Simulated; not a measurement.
# Sn2SeS: the cost of one run

Method: DFT PBE, scalar-relativistic, plane waves, PAW.

### 1 The system as given

Symmetry: R-3m, No. 166, trigonal system. Conventional cell: a = 4.212 Å, b = 4.212 Å, c = 20.617 Å, α = 90.00°, β = 90.00°, γ = 120.00°. Sn (site symmetry 3m) is surrounded by 3 S at 2.94 Å and 3 Se at 3.02 Å. Around Se (site symmetry -3m) lie 6 Sn at 3.02 Å. Around S (site symmetry -3m) lie 6 Sn at 2.94 Å.

As a file:

```
Sn Se S
1.0
     2.10606    1.21594    6.87239
    -2.10606    1.21594    6.87239
     0.00000   -2.43187    6.87239
Sn Se S
2 1 1
Direct
  0.74657 0.74657 0.74657
  0.25343 0.25343 0.25343
  0.50000 0.50000 0.50000
  0.00000 0.00000 0.00000
```

It is the end of an earlier relaxation with the same method, from a generated guess; it needn't be the stable form of this composition. At a tolerance of 0.02 Å it has space group R-3m (No. 166); it has 26.40 Å³/atom, an uncorrected energy of -0.42 eV/atom over the elements.

### 2 Electronic structure at the relaxed geometry

The input, input.yaml:

```yaml
crystal:
  lattice:
    - [2.1060643871, 1.2159368241, 6.8723914029]
    - [-2.1060643871, 1.2159368241, 6.8723914029]
    - [0.0, -2.4318736983, 6.8723913941]
  atoms:
    - { symbol: Sn, position: [0.74657, 0.74657, 0.74657] }
    - { symbol: Sn, position: [0.25343, 0.25343, 0.25343] }
    - { symbol: Se, position: [0.5, 0.5, 0.5] }
    - { symbol: S, position: [0.0, 0.0, 0.0] }
basis:
  ecutwfc: 420
kpoints:
  mp_grid: { grid: [12, 12, 12] }
  band_path:
    path:
      - [[0.0, 0.0, 0.0], [0.5, 0.5, 0.5], [0.81246369, 0.18753631, 0.5]]
      - [[0.5, -0.18753631, 0.18753631], [0.5, 0.0, 0.0], [0.0, 0.0, 0.0], [0.34376815, -0.34376815, 0.0]]
      - [[0.65623185, 0.0, 0.34376815], [0.5, 0.0, 0.5], [0.0, 0.0, 0.0]]
    npoints: 14
hamiltonian:
  xc: pbe
scf:
  occupations: { method: gaussian, width: 0.02 }
  n_extra_bands: 10
output:
  forces: true
  stress: true
  eigenvalues: true
  populations: true
  dos: { projected: true, de: 0.02, nscf_kmesh: { grid: [15, 15, 15] } }
  bader: true
  write_density: true
  write_potential: true
  elf: true
  volumetric_format: npy
```

Launch:

```console
> dft run input.yaml --threads 1 --pin off --max-ram 3072MiB --backend cpu --events-out ev --progress --plain --runs-dir out
```

What time and memory should one allow on 1 thread of Arm Neoverse V2, shared host?

About 2.1 min, with a peak of 1 GiB.
